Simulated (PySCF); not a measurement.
# C₆H₆MnN₆ (+2): ligand-field states, spin distribution, part 2 of 2

PySCF 2.14.0. Atoms count from 0.

## Step 6: Ligand-field states: state-averaged CASSCF (avg hs) in water

The job: settings as JSON, then the geometry in Å.

```
{"job": {"kind": "lf", "basis": {"metal": "x2c-TZVPall", "ligand": "x2c-SVPall"}, "nevpt": true, "solvent": "water", "avg": "hs"}, "charge": 2, "metal": "Mn", "open_shell": "d5"}
Mn     0.000000     0.000000     0.000000
N      0.000905     2.230327    -0.002967
C      0.017858     3.379132     0.005524
H      0.035562     4.466195     0.014329
N     -0.002348    -2.229844    -0.001217
C     -0.003631    -3.378802     0.002910
H     -0.005272    -4.466017     0.009278
N     -0.001755    -0.003870     2.227874
C      0.010786    -0.030212     3.376449
H      0.023049    -0.058844     4.463395
N     -0.002312    -0.002124    -2.229769
C      0.010354     0.000339    -3.378559
H      0.023107     0.002279    -4.465784
N      2.229275     0.003301    -0.004801
C      3.378118     0.015091    -0.015972
H      4.465223     0.028040    -0.027042
N     -2.232122     0.000050    -0.005363
C     -3.381063    -0.004715    -0.011344
H     -4.468456    -0.008556    -0.018570
```

Method: state-averaged CASSCF of the metal d shell, SC-NEVPT2 on the averaged canonical orbitals, state-interaction spin-orbit coupling.

Output:

```text
basis functions 246, electrons 107, active (5e, 5o)
stage 1: DIIS on the effective Fock matrix, level shift 0.30
cycle   1  E = -1711.1492376179  dE = -1.711e+03  max|g| = 1.368e+00
cycle   2  E = -1712.0589929162  dE = -9.098e-01  max|g| = 1.894e+00
cycle   3  E = -1712.7410487988  dE = -6.821e-01  max|g| = 1.573e+00
cycle   4  E = -1713.9430086151  dE = -1.202e+00  max|g| = 6.159e-01
cycle   5  E = -1714.3648020312  dE = -4.218e-01  max|g| = 1.302e-01
cycle   6  E = -1714.3914443194  dE = -2.664e-02  max|g| = 4.591e-02
cycle   7  E = -1714.3850763220  dE =  6.368e-03  max|g| = 1.078e-01
cycle   8  E = -1714.3866868887  dE = -1.611e-03  max|g| = 1.197e-01
cycle   9  E = -1714.3904626542  dE = -3.776e-03  max|g| = 8.248e-02
cycle  10  E = -1714.3933240382  dE = -2.861e-03  max|g| = 8.549e-02
cycle  11  E = -1714.3953469429  dE = -2.023e-03  max|g| = 7.356e-02
cycle  12  E = -1714.3964785000  dE = -1.132e-03  max|g| = 5.219e-02
cycle  13  E = -1714.3971351234  dE = -6.566e-04  max|g| = 3.044e-02
cycle  14  E = -1714.3976947339  dE = -5.596e-04  max|g| = 2.664e-02
cycle  15  E = -1714.3980216612  dE = -3.269e-04  max|g| = 2.355e-02
stage 2: quasi-Newton rotations from the point of smallest gradient
cycle  17  E = -1714.3986521350  dE = -6.305e-04  max|g| = 3.892e-03
cycle  18  E = -1714.3986963590  dE = -4.422e-05  max|g| = 3.150e-03
cycle  19  E = -1714.3987005542  dE = -4.195e-06  max|g| = 4.388e-04
cycle  20  E = -1714.3987008479  dE = -2.937e-07  max|g| = 1.591e-04
cycle  21  E = -1714.3987009048  dE = -5.687e-08  max|g| = 1.234e-04
cycle  22  E = -1714.3987009237  dE = -1.894e-08  max|g| = 3.300e-05
cycle  23  E = -1714.3987009299  dE = -6.177e-09  max|g| = 9.668e-06
converged average energy = -1714.3987009299

 mult deg   label        CASSCF/cm-1   NEVPT2/cm-1
   6   1   6A1g                0.0           0.0
   4   1   4T1g            26035.5       20766.1
   4   1   4T1g            26042.4       20774.2
   4   1   4T1g            26056.0       20790.0
   4   1   4T2g            29957.9       25586.4
   4   1   4T2g            29964.7       25597.4
   4   1   4T2g            29968.0       25601.9
   4   1   4Eg             31479.6       27881.4
   4   1   4Eg             31479.8       27881.7
   4   1   4A1g            31587.3       27999.0
   2   1   2T2g            35715.6       28138.3
   2   1   2T2g            35716.6       28139.5
   2   1   2T2g            35718.1       28141.1
   4   1   4T2g            37143.7       30930.9
   4   1   4T2g            37149.9       30937.3
   4   1   4T2g            37153.1       30939.6
   4   1   4Eg             39446.7       33712.4
   4   1   4Eg             39446.9       33712.5
   2   1   2A2g            40024.0       34102.5
   2   1   2T1g            40606.5       34873.9
   2   1   2T1g            40612.0       34880.8
   2   1   2T1g            40623.0       34894.7
   2   1   2T2g            41557.5       35739.5
   2   1   2T2g            41562.9       35747.2
   2   1   2T2g            41573.7       35762.0
   4   1   4T1g            41278.0       36769.2
   4   1   4T1g            41289.0       36781.1
   4   1   4T1g            41294.8       36787.5
   2   1   2Eg             42967.3       37659.9
   2   1   2Eg             42970.1       37664.9
   2   1   2A1g            44890.6       40593.0
   2   1   2Eg             47894.3       40630.1
   2   1   2Eg             47901.6       40636.9
   2   1   2T1g            49448.1       41238.4
   2   1   2T1g            49456.8       41251.2
   2   1   2T1g            49461.1       41256.5
   2   1   2T2g            47488.6       41469.2
   2   1   2T2g            47489.9       41469.6
   2   1   2T2g            47492.8       41470.1
   2   1   2T2g            52708.3       45038.9
   2   1   2T2g            52720.3       45052.5
   2   1   2T2g            52726.2       45058.7
   4   1   4T1g            53180.5       45697.3
   4   1   4T1g            53186.1       45706.1
   4   1   4T1g            53188.6       45709.3
   4   1   4A2g            54062.6       46241.8
   2   1   2T1g            54564.1       47630.3
   2   1   2A1g            55760.5       47631.6
   2   1   2T1g            54566.0       47634.7
   2   1   2T1g            54566.9       47636.7
   2   1   2Eg             55386.2       47784.7
   2   1   2Eg             55398.1       47791.7
   2   1   2A2g            55125.3       49138.2
   2   1   2T2g            58141.3       49340.1
   2   1   2T2g            58143.2       49345.0
   2   1   2T2g            58144.6       49346.7
   4   1   4T2g            56580.9       49774.2
   4   1   4T2g            56588.0       49784.1
   4   1   4T2g            56602.3       49796.7
   2   1   2T1g            57156.8       50203.8

spin-orbit levels / cm-1
      0.00  x6  6A1g 1.00
  20720.43  x2  4T1g 0.47 4T1g 0.35 4T1g 0.18
  20736.36  x2  4T1g 0.59 4T1g 0.28 4T1g 0.13
  20745.68  x2  4T1g 0.42 4T1g 0.42 4T1g 0.16
  20787.91  x2  4T1g 0.46 4T1g 0.41 4T1g 0.13
  20797.75  x2  4T1g 0.69 4T1g 0.19 4T1g 0.12
  20831.69  x2  4T1g 0.46 4T1g 0.30 4T1g 0.24
  25475.25  x2  4T2g 0.37 4T2g 0.32 4T2g 0.30
  25535.47  x2  4T2g 0.64 4T2g 0.23 4T2g 0.13
  25543.24  x2  4T2g 0.50 4T2g 0.42 4T2g 0.08
  25656.88  x2  4T2g 0.48 4T2g 0.47 4T2g 0.05
  25658.80  x2  4T2g 0.47 4T2g 0.41 4T2g 0.12
  25664.92  x2  4T2g 0.55 4T2g 0.43
  27846.94  x2  2T2g 0.33 2T2g 0.33 2T2g 0.32
  27873.81  x2  4Eg 0.53 4Eg 0.46
  27877.25  x2  4Eg 0.51 4Eg 0.49
  27877.31  x2  4Eg 0.52 4Eg 0.47
  27883.08  x2  4Eg 0.52 4Eg 0.47
  27994.70  x2  4A1g 0.99
  27994.80  x2  4A1g 0.99
  28323.90  x2  2T2g 0.60 2T2g 0.34 2T2g 0.04
  28325.51  x2  2T2g 0.62 2T2g 0.32 2T2g 0.05
  30770.48  x2  4T2g 0.61 4T2g 0.26 4T2g 0.13
  30775.02  x2  4T2g 0.51 4T2g 0.39 4T2g 0.09
  30789.28  x2  4T2g 0.34 4T2g 0.34 4T2g 0.32
  31033.35  x2  4T2g 0.58 4T2g 0.27 4T2g 0.14
  31037.33  x2  4T2g 0.53 4T2g 0.40 4T2g 0.07
  31170.51  x2  4T2g 0.34 4T2g 0.33 4T2g 0.32
```

Wall time 39 s (1 thread of Arm Neoverse V2, shared host); peak memory 1.2 GiB.

Key values:

| quantity | value |
| --- | --- |
| spin-orbit constant ζ | 320 cm⁻¹ |

Powder susceptibility:

| T (K) | χT (cm³ K/mol) | μ(eff) |
| --- | --- | --- |
| 2 | 4.386 | 5.92 |
| 20 | 4.386 | 5.92 |
| 100 | 4.386 | 5.92 |
| 300 | 4.386 | 5.92 |

## Step 7: Ligand field across the series

From the NEVPT2 states (cm⁻¹; the spread is that of the fitted one-electron ligand-field levels):

| step | setting | ground state | next state | orbital spread | Racah B | ζ | μ(eff), 300 K |
| --- | --- | --- | --- | --- | --- | --- | --- |
| 3 | as given | 6S | 4G at 19949 | 8139 | 910 | 311 | 5.92 |
| 6 | avg hs | 6S | 4G at 20766 | 7746 | 907 | 320 | 5.92 |

## Step 8: Results

What follows sums up all 2 parts.

| quantity | value |
| --- | --- |
| rotational constants (main isotopes) | 0.56, 0.56, 0.56 GHz |
| spin-orbit constant ζ (step 3, state-averaged CASSCF in water) | 311 cm⁻¹ |
| ground multiplicity, μ(eff) at 300 K (step 3, 6 donors at 2.23 Å) | 6, 5.92 μB |
| ground multiplicity, μ(eff) at 300 K (step 6, 6 donors at 2.23 Å) | 6, 5.92 μB |
| runs | 1 failed, 0 ended on unsound input |

Over 5 steps the energy fell by 0.120 eV; of the close pairs, Mn0–N10 changed most, 2.273 to 2.230 Å. No frequency check was run at this level, so the end point may be a saddle. In step 3, χT goes from 4.39 at 2 K to 4.39 cm³ K/mol at 300 K: nearly flat, so one level governs the whole range. The spread of the ligand-field levels runs from 7746 cm⁻¹ (avg hs) to 8139 cm⁻¹ (as given); μ(eff) at 300 K: 5.92 μB.
